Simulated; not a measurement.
# AgS: one candidate of a structure search, part 2 of 2

The task: take a trial cell of AgS to zero force and stress.

DFT PBE, scalar-relativistic, plane waves, PAW.

**4. Full relaxation**

The end of the coarse run is made exact in the group found at a tolerance of 0.06 Å and reduced to its primitive cell.

Input file input.yaml:

```yaml
crystal:
  lattice:
    - [4.3887930201, 0.0, 0.0]
    - [0.0, 4.3887930201, 0.0]
    - [0.0, 0.0, 4.8870183442]
  atoms:
    - { symbol: Ag, position: [0.0, 0.0, 0.0] }
    - { symbol: Ag, position: [0.5, 0.5, 0.0] }
    - { symbol: S, position: [0.0, 0.5, 0.2560156469] }
    - { symbol: S, position: [0.5, 0.0, 0.7439843531] }
basis:
  ecutwfc: 420
kpoints:
  mp_grid: { grid: [10, 10, 10] }
hamiltonian:
  xc: pbe
scf:
  occupations: { method: gaussian, width: 0.1 }
output:
  forces: true
  stress: true
  eigenvalues: true
relax:
  adjacent_minimum: "off"
  f_tol: 0.01
  max_steps: 80
  cell: { stress_tol: 0.05 }
```

The run is started by

```sh
dft run input.yaml --threads 1 --pin off --max-ram 2048MiB --backend cpu --events-out ev --progress --plain --runs-dir out
```

Log, cut to the lines that bear on the results:

```text
Warning: RAYON_NUM_THREADS=1 ignored (pool sized by the plan → 1); use --threads N
[...]
Pseudopotentials: kind: paw
Pseudopotential: Ag, paw, valence charge 19, recommended cutoff 420 eV (normal), Ag.paw
Pseudopotential: S, paw, valence charge 6, recommended cutoff 420 eV (normal), S.paw
Functional definition: PBE
[...]
Crystal: 4 atoms, lattice volume = 94.131 Å³
Basis set: ecut = 420 eV, 1833 PW (Γ), exchange–correlation on 60×60×72 points (8 copies of the dense FFT grid, shifted against one another)
Bands: 30, of which v1, the nominal top of the filled ones, is band 25 counted from 1 (24 counted from 0)
Symmetry: 16 space group operations
Space group: P4/nmm (ITA 129), of the structure as read, at distance tolerance 4.5e-5 Å
k-points: 126 of 1000
[...]
SCF iter   1: F=—  HF=-16984.103371 eV  |F-HF|=—  |Δ(HF+E_count)|=         —  Δρ=2.13e-3  dr2=3.32e-3  ethr=1.77e-3  ⟨swp⟩=5.6  Hψ=15246  notcnv=0
[...]
  atom   4  S     -0.00000000     0.00000000     0.00171994
[...]
--- Stress (GPa, compression-positive) ---
       -0.010657       0.000000      -0.000000
        0.000000      -0.010657      -0.000000
       -0.000000      -0.000000      -0.024657
  P = ⅓ Tr σ = -0.0153 GPa (-0.153 kbar)
--- Band table (eV; the first three rows and the last of 126) ---
[...]
--- Relaxed structure (3 steps of the walk, 3 accepted, 1 SCFs on fresh bases) ---
  F+E_penalty+E_count = -16984.10461547 eV   max|allowed force component| = 1.720e-3 eV/Å   (the final SCF, on the basis selected at the relaxed cell)
  cell:  # Å, volume = 93.5048 Å³
    - [4.383010657366167, 4.645304683179964e-35, 0.0]
    - [4.645304683179964e-35, 4.383010657366167, 0.0]
    - [0.0, 0.0, 4.867307038598276]
  atoms:
    - { symbol: Ag, position: [1.939161646716127e-36, -3.106944074849044e-37, 1.182272998835556e-34] }
    - { symbol: Ag, position: [0.5, 0.5, -1.182272998835556e-34] }
    - { symbol: S, position: [-2.046297649297129e-36, 0.5, 0.25953884964344515] }
    - { symbol: S, position: [0.5, 3.3212160800110543e-37, 0.740461150356555] }
```

Wall time 79 s (1 thread of Arm Neoverse V1, shared host); peak memory 0.53 GiB.

Step by step:

| step | energy from step 1 (eV/cell) | largest force component (eV/Å) | pressure (GPa) | volume (Å³) |
| --- | --- | --- | --- | --- |
| 1 | 0.0000 | 0.0393 | 0.13 | 94.13 |
| 2 | -0.0004 | 0.0095 | -0.01 | 93.90 |
| 3 | -0.0006 | 0.0017 | -0.02 | 93.50 |
| 4 | -0.0005 | 0.0017 | -0.02 | 93.50 |

Step 1 is the start. Step 4 repeats the geometry before it on a plane-wave basis chosen anew for that cell, so its energy need not be comparable with the rows above.

|  | before | after | change |
| --- | --- | --- | --- |
| a (Å) | 4.389 | 4.383 | -0.1 % |
| b (Å) | 4.389 | 4.383 | -0.1 % |
| c (Å) | 4.887 | 4.867 | -0.4 % |
| volume (Å³/atom) | 23.53 | 23.38 | -0.7 % |
| shortest distance (Å) | 2.526 | 2.530 | +0.1 % |
| space group (0.01 Å) | P4/nmm | P4/nmm | same |

The run keeps the 16 symmetry operations of the start, so it could not have lowered the symmetry.

**5. Variant: occupations.width 0.01, chi_scale 0.1, f_tol 0.02, max_displacement 0.5**

input.yaml, as its differences from that of step 4:

```diff
@@ -17,11 +17,13 @@
 scf:
-  occupations: { method: gaussian, width: 0.1 }
+  occupations: { method: gaussian, width: 0.01 }
+  initial_density: { chi_scale: 0.1 }
 output:
   forces: true
+  eigenvalues: true
   stress: true
-  eigenvalues: true
 relax:
   adjacent_minimum: "off"
-  f_tol: 0.01
+  f_tol: 0.02
   max_steps: 80
   cell: { stress_tol: 0.05 }
+  max_displacement: 0.5
```

The run is started by

```sh
dft run input.yaml --threads 1 --pin off --max-ram 2048MiB --backend cpu --events-out ev --progress --plain --runs-dir out
```

Log, cut to the lines that bear on the results:

```text
Warning: RAYON_NUM_THREADS=1 ignored (pool sized by the plan → 1); use --threads N
[...]
[... 4 set-up lines as earlier in the session ...]
[...]
Crystal: 4 atoms, lattice volume = 94.131 Å³
Basis set: ecut = 420 eV, 1833 PW (Γ), exchange–correlation on 60×60×72 points (8 copies of the dense FFT grid, shifted against one another)
Bands: 30, of which v1, the nominal top of the filled ones, is band 25 counted from 1 (24 counted from 0)
[... 2 set-up lines as earlier in the session ...]
k-points: 126 of 1000
[...]
SCF iter   1: F=—  HF=-16984.185307 eV  |F-HF|=—  |Δ(HF+E_count)|=         —  Δρ=2.36e-2  dr2=5.38e-1  ethr=3.10e-3  ⟨swp⟩=5.8  Hψ=15507  notcnv=0
[...]
--- Stress (GPa, compression-positive) ---
        0.002511       0.000000       0.000000
        0.000000       0.002511       0.000000
        0.000000       0.000000      -0.027240
  P = ⅓ Tr σ = -0.0074 GPa (-0.074 kbar)
--- Band table (eV; the first three rows and the last of 126) ---
[...]
--- Relaxed structure (4 steps of the walk, 3 accepted, 1 SCFs on fresh bases) ---
  F+E_penalty+E_count = -16984.09091818 eV   max|allowed force component| = 5.195e-3 eV/Å   (the final SCF, on the basis selected at the relaxed cell)
  cell:  # Å, volume = 93.1058 Å³
    - [4.375800753602063, 2.090387107430984e-34, 0.0]
    - [1.6258566391129874e-34, 4.375800753602063, 0.0]
    - [0.0, 0.0, 4.862521790204575]
  atoms:
    - { symbol: Ag, position: [-8.142336196156116e-37, 1.0713600258100152e-37, -1.9704549980592603e-34] }
    - { symbol: Ag, position: [0.5000000000000001, 0.5000000000000001, -1.9704549980592603e-34] }
    - { symbol: S, position: [8.9994242168041e-37, 0.5000000000000001, 0.26108512940190554] }
    - { symbol: S, position: [0.5000000000000001, 1.0713600258100227e-37, 0.7389148705980947] }
```

It took 1.8 min on 1 thread of Arm Neoverse V1, shared host; peak memory 0.51 GiB.

| run | ending | energy change | pressure (GPa) | gap (eV) | force (eV/Å) | cycles | time |
| --- | --- | --- | --- | --- | --- | --- | --- |
| step 4 | converged | 0 | 0.0 | 0.00 | 0.00 | - | 79 s |
| variant | converged | +0.2 meV/atom (σ→0) | 0.0 | 0.00 | 0.01 | - | 1.8 min |

Changing the smearing, start, convergence setting and walk settings moves the energy by +0.2 meV/atom (σ→0 values), and the final volume goes from 93.50 to 93.11 Å³.

**6. Results**

The summary covers parts 1 to 2. Changes of volume or cell count from the first structure of part 1.

| quantity | value |
| --- | --- |
| symmetry at the end (tolerance 0.05 Å) | space group P4/nmm (No. 129) |
| conventional cell | a = 4.383 Å, b = 4.383 Å, c = 4.867 Å, α = 90.00°, β = 90.00°, γ = 90.00° |
| volume | 23.38 Å³/atom |
| energy over the elements | +0.28 eV/atom |
| gap on the mesh | none (metal) |

What this shows: The space group P4/nmm (No. 129) is kept, and the volume per atom grows by 9.3 % from the first guess. With a positive formation energy it can't be a ground state. No finished test with a distortion of lower symmetry is shown, so the end may be a saddle point.
